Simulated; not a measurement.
# SO4: one candidate structure

Aim: relax SO4 from this start, ThBr4 type (I4_1/amd, No. 141), and see where it ends.

Method: DFT PBE, scalar-relativistic, plane waves, PAW.

3 further runs of the same task are left out: 1 that didn't finish, 2 set aside as unsound or not needed.

**1. The structure to begin with**

It takes space group I4_1/amd (No. 141, tetragonal). The conventional cell has a = 7.364 Å, b = 7.364 Å, c = 6.566 Å, α = 90.00°, β = 90.00°, γ = 90.00°. S (site symmetry -4m2) has 8 O at 2.35 to 2.57 Å as nearest neighbours. O (site symmetry m) has 2 S at 2.35 to 2.57 Å as nearest neighbours.

Coordinates:

```cif
data_structure
_symmetry_space_group_name_H-M 'P 1'
_symmetry_Int_Tables_number 1
_cell_length_a 6.1556
_cell_length_b 6.1556
_cell_length_c 6.1556
_cell_angle_alpha 106.525
_cell_angle_beta 106.525
_cell_angle_gamma 115.540
_cell_volume 178.02
loop_
_atom_site_label
_atom_site_type_symbol
_atom_site_fract_x
_atom_site_fract_y
_atom_site_fract_z
_atom_site_occupancy
S1 S 0.00000 0.00000 0.00000 1
S2 S 0.75000 0.25000 0.50000 1
O1 O 0.23200 0.92100 0.31100 1
O2 O 0.67100 0.86000 0.18900 1
O3 O 0.61000 0.92100 0.68900 1
O4 O 0.67100 0.48200 0.81100 1
O5 O 0.51800 0.32900 0.18900 1
O6 O 0.07900 0.76800 0.68900 1
O7 O 0.14000 0.32900 0.81100 1
O8 O 0.07900 0.39000 0.31100 1
```

**2. Quick check of gap, pressure and forces**

Input file input.yaml:

```yaml
crystal:
  lattice:
    - [-3.6819586181, 3.6819586181, 3.2828839409]
    - [3.6819586181, -3.6819586181, 3.2828839409]
    - [3.6819586181, 3.6819586181, -3.2828839409]
  atoms:
    - { symbol: S, position: [0.0, 0.0, 0.0] }
    - { symbol: S, position: [0.75, 0.25, 0.5] }
    - { symbol: O, position: [0.232, 0.921, 0.311] }
    - { symbol: O, position: [0.671, 0.86, 0.189] }
    - { symbol: O, position: [0.61, 0.921, 0.689] }
    - { symbol: O, position: [0.671, 0.482, 0.811] }
    - { symbol: O, position: [0.518, 0.329, 0.189] }
    - { symbol: O, position: [0.079, 0.768, 0.689] }
    - { symbol: O, position: [0.14, 0.329, 0.811] }
    - { symbol: O, position: [0.079, 0.39, 0.311] }
basis:
  ecutwfc: 420
kpoints:
  mp_grid: { grid: [4, 4, 4] }
hamiltonian:
  xc: pbe
scf:
  occupations: { method: gaussian, width: 0.1 }
  lower_state_search: "off"
output:
  forces: true
  stress: true
  eigenvalues: true
```

Started as:

```console
dft run input.yaml --threads 1 --pin off --max-ram 2560MiB --backend cpu --events-out ev --progress --plain --runs-dir out
```

The log of the run:

```text
Warning: RAYON_NUM_THREADS=1 ignored (pool sized by the plan → 1); use --threads N
Engine: dft, x86_64-unknown-linux-gnu
Pseudopotentials: kind: paw
Pseudopotential: S, paw, valence charge 6, recommended cutoff 420 eV (normal), S.paw
Pseudopotential: O, paw, valence charge 6, recommended cutoff 420 eV (normal), O.paw
Functional definition: PBE
  parameter kappa = 0.804
  parameter beta = 0.06672455060314922
  exchange = pbe_x(kappa = kappa, mu = beta*pi^2/3)
  correlation = pbe_c(beta = beta)
Crystal: 10 atoms, lattice volume = 178.022 Å³
Basis set: ecut = 420 eV, 3523 PW (Γ), exchange–correlation on 90×90×90 points (8 copies of the dense FFT grid, shifted against one another)
Bands: 40, of which v1, the nominal top of the filled ones, is band 30 counted from 1 (29 counted from 0)
Symmetry: 16 space group operations
Space group: I41/amd (ITA 141), of the structure as read, at distance tolerance 5.6e-5 Å
k-points: 13 of 64
Non-local potential: S, projectors of the file, l = 0: 2, l = 1: 2, l = 2: 2
Non-local potential: O, projectors of the file, l = 0: 2, l = 1: 2, l = 2: 1
PAW form: soft (Blöchl's): semilocal exchange-correlation on the pseudo side does not see the compensation charge
PAW one-centre angular grid: S, 110 points (default); XC on 64 Gauss nodes
PAW one-centre angular grid: O, 110 points (default); XC on 64 Gauss nodes
Initial density: superposition of atomic densities (neutral atoms: chi_scale 0, normalization atom), corrected by the library's trained network
Initial wavefunctions: pseudopotential atomic-orbital guess
Functional: x = pbe(κ = 0.804, μ = 0.2195149727645171), c = pbe(β = 0.06672455060314922)
SCF iter   1: F=—  HF=-6301.746816 eV  |F-HF|=—  |Δ(HF+E_count)|=         —  Δρ=1.19e-2  dr2=8.51e-2  ethr=1.77e-3  ⟨swp⟩=6.9  Hψ=1996  notcnv=0
preconditioner: auto → LDOS  [metal: Δε(μ)=0.015 eV  Ē_g=7.101 eV  σ=0.100 eV  W_gap=0.09  n_scr=42 (ndim 8)  ℏωp=21.6 eV  f_vac=0.112  D(μ)=36.36/eV (n_scr^D=670)  β→1.0]
SCF iter   2: F=—  HF=-6301.761782 eV  |F-HF|=—  |Δ(HF+E_count)|=   1.50e-2  Δρ=2.04e-2  dr2=1.87e-1  ethr=1.42e-4  ⟨swp⟩=2.0  Hψ=1028  notcnv=0
SCF iter   3: F=—  HF=-6301.733481 eV  |F-HF|=—  |Δ(HF+E_count)|=   2.83e-2  Δρ=2.50e-3  dr2=4.24e-3  ethr=1.42e-4  ⟨swp⟩=1.0  Hψ=500  notcnv=0
SCF iter   4: F=—  HF=-6301.733130 eV  |F-HF|=—  |Δ(HF+E_count)|=   3.50e-4  Δρ=7.94e-4  dr2=4.23e-4  ethr=7.07e-6  ⟨swp⟩=2.5  Hψ=902  notcnv=0
SCF iter   5: F=—  HF=-6301.733046 eV  |F-HF|=—  |Δ(HF+E_count)|=   8.40e-5  Δρ=1.92e-4  dr2=3.43e-5  ethr=7.05e-7  ⟨swp⟩=2.2  Hψ=901  notcnv=0
SCF iter   6: F=—  HF=-6301.733162 eV  |F-HF|=—  |Δ(HF+E_count)|=   1.16e-4  Δρ=4.87e-5  dr2=1.97e-6  ethr=5.72e-8  ⟨swp⟩=3.0  Hψ=1025  notcnv=0
SCF iter   7: F=—  HF=-6301.733162 eV  |F-HF|=—  |Δ(HF+E_count)|=   4.65e-7  Δρ=2.61e-5  dr2=3.84e-7  ethr=3.29e-9  ⟨swp⟩=2.8  Hψ=992  notcnv=0
SCF iter   8: F=-6301.733162 eV  HF=-6301.733162 eV  |F-HF|=8.85e-9  |Δ(HF+E_count)|=   3.89e-8  Δρ=4.80e-6  dr2=2.25e-8  ethr=1.67e-10  ⟨swp⟩=6.9  Hψ=1626  notcnv=0
SCF 1 converged in 8 iterations: F = -6301.733162 eV  dr2 = 2.25e-8
SCF converged after 8 iterations
Free energy (F): -6301.733162 eV
Harris-Foulkes:  -6301.733162 eV  (|F-HF|=8.85e-9)
Internal energy: -6301.542924 eV  (E = F + TS)
E sigma→0 (E₀):  -6301.638043 eV
Entropy (-TS):   -0.190239 eV (-19.024 meV/atom)
Fermi energy:    -1.241875 eV
--- Per-component energies (eV) ---
  E_band       = -422.140491
  E_kinetic    = 1502.144399
  E_local      = -3419.065597  (includes V_loc(G=0)·N_el)
  E_nonlocal   = 449.346720
  E_hartree    = 1095.203845
  E_xc         = -743.277162
  E_vxc        = -872.260086  (∫ρ·V_xc dr)
  E_paw        = -2445.395711  (= ΣΔE_a)
  E_vpaw       = -272.733884  (= ΣTr[D̂ρ^β])
  E_aug_tail   = 0.017311  (compensation charges beyond the density's cutoff)
  E_ewald      = -2740.516729
  E_smearing   = -0.190239  (= −TS)
  E_closure    = 0.000000  (closes the sum)
  Σ components = -6301.733162   (vs F -6301.733162, Δ=0.00e0)
--- Forces (eV/Å), atoms counted from 1 ---
  atom   1  S      0.00000000     0.00000000     0.00000000
  atom   2  S      0.00000000     0.00000000     0.00000000
  atom   3  O      0.00000000    -1.17184881     0.93562764
  atom   4  O      1.17184881     0.00000000     0.93562764
  atom   5  O      0.00000000     1.17184881     0.93562764
  atom   6  O     -1.17184881    -0.00000000     0.93562764
  atom   7  O      0.00000000     1.17184881    -0.93562764
  atom   8  O      1.17184881     0.00000000    -0.93562764
  atom   9  O      0.00000000    -1.17184881    -0.93562764
  atom  10  O     -1.17184881    -0.00000000    -0.93562764
  max |Σ_I F_I| component: 4.44e-16 eV/Å
--- Stress (GPa, compression-positive) ---
      -20.795975       0.000000       0.000000
        0.000000     -20.795975       0.000000
       -0.000000      -0.000000     -19.042932
  P = ⅓ Tr σ = -20.2116 GPa (-202.116 kbar)
--- Band table (eV; the first three rows and the last of 13) ---
  k-point 0: bands = ["-17.8086", "-16.8362", "-16.8362", "-16.7813", "-16.7502", "-16.6764", "-16.5667", "-16.5667", "-13.2871", "-12.3458", "-5.0485", "-4.3233", "-4.3233", "-4.1129", "-4.1129", "-2.7133", "-2.6868", "-2.6355", "-2.4638", "-2.4638", "-2.1329", "-2.0311", "-1.8416", "-1.7928", "-1.7561", "-1.3549", "-1.3549", "-1.3115", "-1.2303", "-1.2303", "-1.2224", "-1.1965", "-1.1965", "-0.9891", "-0.2284", "1.0471", "1.0471", "1.0722", "1.3910", "1.3910"]
  k-point 1: bands = ["-17.6927", "-17.0167", "-16.8556", "-16.7370", "-16.7244", "-16.7075", "-16.5964", "-16.5611", "-13.0955", "-12.4365", "-4.9410", "-4.5594", "-4.3560", "-4.2018", "-4.1875", "-3.4296", "-2.7005", "-2.3306", "-2.2665", "-2.0494", "-1.9303", "-1.8647", "-1.7753", "-1.7256", "-1.4788", "-1.4175", "-1.4003", "-1.2795", "-1.2731", "-1.2620", "-1.2213", "-1.1971", "-1.1654", "-1.0626", "-0.0598", "0.8018", "0.9112", "1.0296", "1.1159", "1.2622"]
  k-point 2: bands = ["-17.3841", "-17.3841", "-16.8218", "-16.8218", "-16.6633", "-16.6633", "-16.6092", "-16.6092", "-12.7175", "-12.7175", "-4.6509", "-4.6509", "-4.5855", "-4.5855", "-3.8989", "-3.8989", "-2.4844", "-2.4844", "-1.9465", "-1.9465", "-1.8556", "-1.8556", "-1.6425", "-1.6425", "-1.4737", "-1.4737", "-1.2769", "-1.2769", "-1.2224", "-1.2224", "-1.1354", "-1.1354", "-1.0879", "-1.0879", "0.4561", "0.4561", "0.6313", "0.6313", "1.0609", "1.0609"]
  k-point 12: bands = ["-17.2876", "-17.2876", "-16.8717", "-16.8717", "-16.7972", "-16.7972", "-16.5376", "-16.5376", "-12.7254", "-12.7254", "-4.1476", "-4.1476", "-4.1169", "-4.1169", "-4.0559", "-4.0559", "-2.8963", "-2.8963", "-2.4916", "-2.4916", "-1.6893", "-1.6893", "-1.6314", "-1.6314", "-1.5141", "-1.5141", "-1.5135", "-1.5135", "-1.4721", "-1.4721", "-1.4104", "-1.4104", "-1.2207", "-1.2207", "0.5191", "0.5191", "1.2537", "1.2537", "1.3916", "1.3916"]
```

Wall time 2.8 s (1 thread of Intel Xeon 6975P-C (Granite Rapids), shared host); peak memory 0.47 GiB.

From the probe: pressure -20.2 GPa, largest force 1.50 eV/Å, gap on this mesh none (metal). With stress or forces this large, a rough relaxation on a coarse mesh goes ahead of the careful one.

[end of part 1 of 4]
